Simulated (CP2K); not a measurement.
# SnH2Cl2 (SMILES [Cl][SnH2][Cl]): PM6

What is the vertical electron affinity of SnH2Cl2 at PM6? 

The results are computed with CP2K 2026.2.

1 further run of the same task is left out (set aside as unsound or not needed). Runs told in other sessions of the task aren't counted.

## 1. Starting point

SnH2Cl2 has 5 atoms, charge 0, and is taken as a singlet. As SMILES, `[Cl][SnH2][Cl]`. The coordinates come from a PBE0-D4/def2-TZVP relaxation.

Bond lengths: Cl1–Sn2 2.315 Å, Sn2–Cl3 2.317 Å, Sn2–H4 1.695 Å, Sn2–H5 1.695 Å. Angles: Cl1–Sn2–Cl3 106.5°, Cl1–Sn2–H4 107.8°, Cl1–Sn2–H5 107.8°, Cl3–Sn2–H4 107.8°, Cl3–Sn2–H5 107.8°, H4–Sn2–H5 118.6°.

## 2. A single-point energy at PM6

File molecule.pdb:

```
HETATM    1 Cl   MOL A   1      -1.795  -0.326   1.206  1.00  0.00          CL
HETATM    2 Sn   MOL A   1       0.192  -0.103   0.039  1.00  0.00          SN
HETATM    3 Cl   MOL A   1      -0.250   1.296  -1.754  1.00  0.00          CL
HETATM    4 H    MOL A   1       0.602  -1.626  -0.582  1.00  0.00           H
HETATM    5 H    MOL A   1       1.301   0.686   1.049  1.00  0.00           H
END
```

File calc.inp:

```
&FORCE_EVAL
   METHOD Quickstep
   &DFT
      ! Quickstep
      &QS
         METHOD PM6
         EPS_DEFAULT 1.0E-10
         &SE
            &COULOMB
               CUTOFF [angstrom] 50
               RC_RANGE [angstrom] 0
            &END
            &EXCHANGE
               CUTOFF [angstrom] 50
               RC_RANGE [angstrom] 0
            &END
         &END
      &END
      ! isolated system
      &POISSON
         PERIODIC NONE
         POISSON_SOLVER ANALYTIC
      &END
      &SCF
         SCF_GUESS ATOMIC
         EPS_SCF 1.0E-06
         MAX_SCF 80
         &DIAGONALIZATION
            ALGORITHM STANDARD
         &END
         &MIXING
            METHOD DIRECT_P_MIXING
            ALPHA 0.4
         &END
      &END
      ! extra output
      &PRINT
         &MOMENTS
            PERIODIC F
            REFERENCE COM
            MAX_MOMENT 1
         &END
         &MO ON
            ENERGIES T
            OCCUPATION_NUMBERS T
            NDIGITS 6
            &EACH
               QS_SCF 0
            &END
            ADD_LAST NUMERIC
         &END
         &HIRSHFELD OFF
         &END
      &END
   &END
   ! atoms, cell and kinds
   &SUBSYS
      ! vacuum box
      &CELL
         ABC 15.1 14.9 15
         PERIODIC NONE
      &END
      &TOPOLOGY
         COORD_FILE_NAME molecule.pdb
         COORD_FILE_FORMAT PDB
         CONN_FILE_FORMAT OFF
         &CENTER_COORDINATES
         &END
      &END
   &END
&END

&GLOBAL
   PROJECT calc
   RUN_TYPE ENERGY
   PRINT_LEVEL MEDIUM
&END
```

The run is started by

```sh
OMP_NUM_THREADS=1 cp2k.psmp -i calc.inp > calc.out 2>&1
```

Output, cut to the lines that bear on the results:

```text
CP2K| version string:                                       CP2K version 2026.2
[...]
 GLOBAL| Method name                                                        CP2K
[...]
 GLOBAL| Run type                                                         ENERGY
[...]
                             - Atoms:                                          5
[...]
                             - Spherical basis functions:                     24
[...]
 Number of electrons:                                                         20
[...]
     1 P_Mix/Diag. 0.40E+00    0.0     0.65086685       -20.3063872013 -2.03E+01
[...]
    16 DIIS/Diag.  0.70E-07    0.0     0.00000009       -22.4719956880 -1.34E-12
  *** SCF run converged in    16 steps ***
  Core-core repulsion energy [eV]:                            658.25296296068746
  Core Hamiltonian energy [eV]:                              -966.83844622227366
  Two-electron integral energy [eV]:                         -605.81723485551674
  Electronic energy [eV]:                                   -1269.74706365003203
  Total energy [eV]:                                         -611.49410068934458
  Atomic reference energy [eV]:                               609.81593290276612
  Heat of formation [kcal/mol]:                               -38.69947157849708
[...]
 SE_DIPOLE| Moment [Debye]         -3.67991997       1.78689733      -0.95591152
 SE_DIPOLE| Derivative [a.u.]       0.00000000       0.00000000       0.00000000
 ENERGY| Total FORCE_EVAL ( QS ) energy [hartree]            -22.471995688010978
[...]
```

Run time: 0.89 s. Hardware: 1 thread of Intel Xeon 6975P-C (Granite Rapids), shared host; peak memory 0.19 GiB.

## 3. The doublet anion at the same level

molecule.pdb is that of step 2.

File gas.inp:

```
&GLOBAL
   PROJECT_NAME gas
   RUN_TYPE ENERGY
   PRINT_LEVEL MEDIUM
&END GLOBAL

&FORCE_EVAL
   METHOD QS
   &DFT
      CHARGE -1
      MULTIPLICITY 2
      SPIN_POLARIZED T
      &QS
         METHOD PM6
         EPS_DEFAULT 1.0E-10
         &SE
            &COULOMB
               CUTOFF [angstrom] 50
               RC_RANGE [angstrom] 0
            &END COULOMB
            &EXCHANGE
               CUTOFF [angstrom] 50
               RC_RANGE [angstrom] 0
            &END EXCHANGE
         &END SE
      &END QS
      &POISSON
         PERIODIC NONE
         POISSON_SOLVER ANALYTIC
      &END POISSON
      &SCF
         SCF_GUESS ATOMIC
         EPS_SCF 1.0E-06
         MAX_SCF 80
         &DIAGONALIZATION
            ALGORITHM STANDARD
         &END DIAGONALIZATION
         &MIXING
            METHOD DIRECT_P_MIXING
            ALPHA 0.4
         &END MIXING
      &END SCF
      &PRINT
         &MOMENTS
            PERIODIC F
            REFERENCE COM
            MAX_MOMENT 1
         &END MOMENTS
         &MO ON
            ENERGIES T
            OCCUPATION_NUMBERS T
            NDIGITS 6
            &EACH
               QS_SCF 0
            &END EACH
            ADD_LAST NUMERIC
         &END MO
         &HIRSHFELD OFF
         &END HIRSHFELD
      &END PRINT
   &END DFT
   &SUBSYS
      &CELL
         ABC [angstrom] 15.1 14.9 15
         PERIODIC NONE
      &END CELL
      &TOPOLOGY
         COORD_FILE_NAME molecule.pdb
         COORD_FILE_FORMAT PDB
         CONN_FILE_FORMAT OFF
         &CENTER_COORDINATES
         &END CENTER_COORDINATES
      &END TOPOLOGY
   &END SUBSYS
&END FORCE_EVAL
```

The run is started by

```sh
OMP_NUM_THREADS=1 cp2k.psmp gas.inp > gas.out
```

Output, cut to the lines that bear on the results:

```text
CP2K| version string:                                       CP2K version 2026.2
[...]
 GLOBAL| Method name                                                        CP2K
[...]
 GLOBAL| Run type                                                         ENERGY
[...]
                             - Atoms:                                          5
[...]
                             - Spherical basis functions:                     24
[...]
 Number of electrons:                                                         11
[...]
     1 P_Mix/Diag. 0.40E+00    0.0     0.46991805       -18.9782327007 -1.90E+01
[...]
    17 DIIS/Diag.  0.39E-07    0.0     0.00000015       -22.5066063669 -3.20E-12
  *** SCF run converged in    17 steps ***
  Core-core repulsion energy [eV]:                            658.25296296068746
  Core Hamiltonian energy [eV]:                              -996.13957622955536
  Two-electron integral energy [eV]:                         -549.09858377755154
  Electronic energy [eV]:                                   -1270.68886811833113
  Total energy [eV]:                                         -612.43590515764356
  Atomic reference energy [eV]:                               609.81593290276612
  Heat of formation [kcal/mol]:                               -60.41800028875662
[...]
 SE_DIPOLE| Moment [Debye]         -4.43814771       2.15227583      -1.14956177
 SE_DIPOLE| Derivative [a.u.]       0.00000000       0.00000000       0.00000000
 ENERGY| Total FORCE_EVAL ( QS ) energy [hartree]            -22.506606366882131
[...]
```

Run time: 0.83 s. Hardware: 1 thread of Intel Xeon 6975P-C (Granite Rapids), shared host; peak memory 0.19 GiB.

## 4. Summary of results

Level: PM6.

| quantity | value |
| --- | --- |
| singlet SnH2Cl2: total energy | -22.47200 Eh |
| singlet SnH2Cl2: dipole moment | 4.20 D |
| singlet SnH2Cl2: HOMO energy | -11.00 eV |
| singlet SnH2Cl2: heat of formation | -38.7 kcal/mol |
| doublet anion: total energy | -22.50661 Eh |
| doublet anion: HOMO energy (highest over α and β) | -1.04 eV |
| doublet anion: heat of formation | -60.4 kcal/mol |
| vertical electron affinity (to the doublet anion) | 0.942 eV |

**Reading.** At fixed nuclei the extra electron is bound by 0.94 eV (90.9 kJ/mol). A minimal valence basis can't be trusted even for the sign of an electron affinity.
